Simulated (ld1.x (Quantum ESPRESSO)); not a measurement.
# An RRKJ potential for aluminium, from input to tests

Task: generate the file, and judge it by its errors in other configurations, its logarithmic derivatives, its ghosts and its cutoff.

Program: ld1.x (Quantum ESPRESSO) 7.5. Reference atom: PBE, scalar-relativistic, spherical and spin-unpolarised. All values are calculated.

## (1) The design

Typed settings, in words:

```
element                        : aluminium (Al, Z = 13)
type                           : norm-conserving RRKJ (Kleinman–Bylander form)
frozen core                    : [He]
valence charge                 : 11
reference configuration        : 2s2 2p6 3s2 3p1
partial waves                  : 2s (bound): rc 0.95 bohr; 2p (bound): rc 0.50 bohr; 3d channel at 0.3 Ry: rc 0.85 bohr
occupied shells without a wave : 3p, 3s
local potential                : all-electron potential smoothed inside 0.90 bohr (lloc = -2)
core correction                : a·sin(br)/r model core inside 0.35 bohr
```

An earlier all-electron run gives the scale for the radii.

All-electron outer shells of the reference configuration (PBE, scalar-relativistic, ld1.x):

```csv
shell,level (eV),outermost node (bohr),outermost maximum (bohr)
1s,-1511.14,–,0.08
2s,-108.17,0.16,0.50
2p,-69.64,–,0.43
3s,-7.75,0.80,2.09
3p,-2.71,0.82,2.64
```

## (2) Generating the potential

File Al.in:

```
 &input
   title='Al', zed=13., rel=1, dft='PBE', iswitch=3,
   config='[Ne] 3s2 3p1 3d-2',
   nld=3, rlderiv=1.05, eminld=-10.0, emaxld=5.0, deld=0.04
 /
 &inputp
   pseudotype=2, tm=.false., rho0=0.001, lloc=-2, rcloc=0.90,
   nlcc=.true., rcore=0.35,
   file_pseudopw='Al.UPF', file_wfcaegen='ae.wfc', file_wfcncgen='nc.wfc', file_beta='beta', file_chi='chi'
 /
3
2S  1  0   2.00   0.00  0.95  0.95  0.0
2P  2  1   6.00   0.00  0.50  0.50  0.0
3D  3  2  -2.00   0.30  0.85  0.85  0.0
 &test
   configts(1)='2s2 2p6 3s2 3p1'
 /
```

Command:

```
$ ld1.x < Al.in > Al.out
```

The output, Al.out (without the banner and most projector matrices):

```text
     Program LD1 v.7.5
     --------------------------- All-electron run ----------------------------

     Al
     scalar relativistic calculation

     atomic number is 13.00
     dft =PBE   lsd =0 sic =0 latt =0  beta=0.20 tr2=1.0E-14
     Exchange-correlation= PBE
                           (   1   4   3   4   0   0   0)
     mesh =1135 r(mesh) = 100.48924 a.u. xmin = -7.00 dx = 0.01250
     1 Ry =  13.60569312 eV, c = 137.03599908

     n l     nl                  e(Ry)          e(Ha)          e(eV)
     1 0     1S 1( 2.00)      -111.0670       -55.5335     -1511.1441
     2 0     2S 1( 2.00)        -7.9500        -3.9750      -108.1651
     2 1     2P 1( 6.00)        -5.1187        -2.5593       -69.6432
     3 0     3S 1( 2.00)        -0.5698        -0.2849        -7.7529
     3 1     3P 1( 1.00)        -0.1993        -0.0997        -2.7121

     final scf error:  7.9E-15 reached in  23 iterations

     Etot =    -485.370441 Ry,    -242.685221 Ha,   -6603.801277 eV

     Ekin =     486.252059 Ry,     243.126029 Ha,    6615.796290 eV
     Encl =   -1160.737048 Ry,    -580.368524 Ha,  -15792.632076 eV
     Eh   =     225.977757 Ry,     112.988878 Ha,    3074.584008 eV
     Exc  =     -36.863208 Ry,     -18.431604 Ha,    -501.549499 eV

     normalization and overlap integrals

     s(1S/1S) =  1.000000  <r> =   0.1202  <r2> =    0.0195  r(max) =   0.0779
     s(2S/2S) =  1.000000  <r> =   0.6261  <r2> =    0.4701  r(max) =   0.4954
     s(2P/2P) =  1.000000  <r> =   0.6034  <r2> =    0.4632  r(max) =   0.4264
     s(3S/3S) =  1.000000  <r> =   2.5429  <r2> =    7.5539  r(max) =   2.0856
     s(3P/3P) =  1.000000  <r> =   3.4481  <r2> =   14.3562  r(max) =   2.6447

     ------------------------ End of All-electron run ------------------------

     --------------------- Generating NC pseudopotential ---------------------

      Generating local potential from pseudized AE potential:
      Matching radius rcloc =   0.9000
      Enforcing V''(0)=0 (lloc=-2)

      Local pseudo, rcloc= 0.891 Estimated cut-off energy=    38.44 Ry

      Computing core charge for nlcc:

       r > 0.35 : true rho core
       r < 0.35 : rho core = a sin(br)/r    a=   2.82  b=   7.35

      Integrated core pseudo-charge :   3.13

      Wfc   2S  rcut= 0.961  Estimated cut-off energy=       55.79 Ry
      Using 4 Bessel functions for this wfc, rho(0) = 0.001
      This function has    0 nodes for 0 < r <    0.961

      Wfc   2P  rcut= 0.502  Estimated cut-off energy=      694.09 Ry
      This function has    0 nodes for 0 < r <    0.502

      Wfc   3D  rcut= 0.848  Estimated cut-off energy=      309.38 Ry
      This function has    0 nodes for 0 < r <    0.848

     ------------------- End of pseudopotential generation -------------------

     [... the all-electron block is printed once more ...]


     Computing logarithmic derivative in   1.05529

       Warning: n=2, l=1 expected 0 nodes, found 1
       Setting wfc to zero for this iteration
       (This warning will only be printed once per wavefunction)

     Computing logarithmic derivative in   1.05529
     Computing the partial wave expansion
     R is outside the sphere for l=    0 j= 0.00
     R is outside the sphere for l=    1 j= 0.00
     R is outside the sphere for l=    2 j= 0.00

     ---------------------- Testing the pseudopotential ----------------------

     Al
     scalar relativistic calculation

     atomic number is 13.00   valence charge is 11.00
     dft =PBE   lsd =0 sic =0 latt =0  beta=0.20 tr2=1.0E-14
     mesh =1135 r(mesh) = 100.48924 xmin = -7.00 dx = 0.01250

     n l     nl             e AE (Ry)        e PS (Ry)    De AE-PS (Ry)
     1 0     2S   1( 2.00)       -7.94999       -7.94999       -0.00001
     2 1     2P   1( 6.00)       -5.11868       -5.11870        0.00003
     2 0     3S   1( 2.00)       -0.56982       -0.55901       -0.01082  !
     3 1     3P   1( 1.00)       -0.19934       -0.19612       -0.00322

     eps = 8.6E-15  iter = 18

     Etot =    -485.370441 Ry,    -242.685221 Ha,   -6603.801277 eV
     Etotps =  -162.720736 Ry,     -81.360368 Ha,   -2213.928398 eV

     Ekin =     131.412789 Ry,      65.706395 Ha,    1787.962086 eV
     Encl =    -299.330309 Ry,    -149.665155 Ha,   -4072.596328 eV
     Ehrt =     118.662068 Ry,      59.331034 Ha,    1614.479684 eV
     Ecxc =     -22.038363 Ry,     -11.019182 Ha,    -299.847208 eV
     (Ecc =      -1.488285 Ry,      -0.744142 Ha,     -20.249149 eV)
     Epseu=     -91.426921 Ry,     -45.713461 Ha,   -1243.926632 eV

     ---------------------- End of pseudopotential test ----------------------
```

Wall time 2.2 s (1 thread, shared host). (Generation and the later configuration tests together.)

Partial waves on a coarse radial grid (AE all-electron, PS pseudo):

| r (bohr) | 2s AE | 2s PS | 2p AE | 2p PS |
| --- | --- | --- | --- | --- |
| 0.047 | -0.5762 | 0.0082 | 0.1132 | 0.0685 |
| 0.095 | -0.5021 | 0.0427 | 0.3447 | 0.2589 |
| 0.142 | -0.1815 | 0.1218 | 0.5860 | 0.5110 |
| 0.190 | 0.2027 | 0.2576 | 0.8029 | 0.7713 |
| 0.237 | 0.5482 | 0.4399 | 0.9715 | 0.9806 |
| 0.285 | 0.8351 | 0.6599 | 1.0966 | 1.1253 |
| 0.332 | 1.0439 | 0.8841 | 1.1765 | 1.2031 |
| 0.380 | 1.1877 | 1.0945 | 1.2207 | 1.2352 |
| 0.427 | 1.2704 | 1.2589 | 1.2341 | 1.2384 |
| 0.475 | 1.3067 | 1.3682 | 1.2239 | 1.2241 |
| 0.522 | 1.3058 | 1.4130 | 1.1963 | 1.1963 |
| 0.570 | 1.2770 | 1.3999 | 1.1549 | 1.1549 |
| 0.617 | 1.2295 | 1.3422 | 1.1055 | 1.1055 |
| 0.665 | 1.1674 | 1.2540 | 1.0490 | 1.0490 |
| 0.712 | 1.0984 | 1.1550 | 0.9903 | 0.9903 |
| 0.760 | 1.0233 | 1.0535 | 0.9287 | 0.9287 |
| 0.807 | 0.9481 | 0.9608 | 0.8683 | 0.8683 |
| 0.855 | 0.8718 | 0.8754 | 0.8075 | 0.8075 |
| 0.902 | 0.7991 | 0.7995 | 0.7496 | 0.7496 |
| 0.950 | 0.7279 | 0.7279 | 0.6928 | 0.6928 |
| 0.997 | 0.6619 | 0.6619 | 0.6398 | 0.6398 |
| 1.045 | 0.5988 | 0.5988 | 0.5886 | 0.5886 |
| 1.092 | 0.5412 | 0.5412 | 0.5413 | 0.5413 |
| 1.140 | 0.4870 | 0.4870 | 0.4961 | 0.4961 |
| 1.187 | 0.4381 | 0.4381 | 0.4548 | 0.4548 |
| 1.235 | 0.3925 | 0.3925 | 0.4156 | 0.4156 |

(Continued in part 2 of 2.)
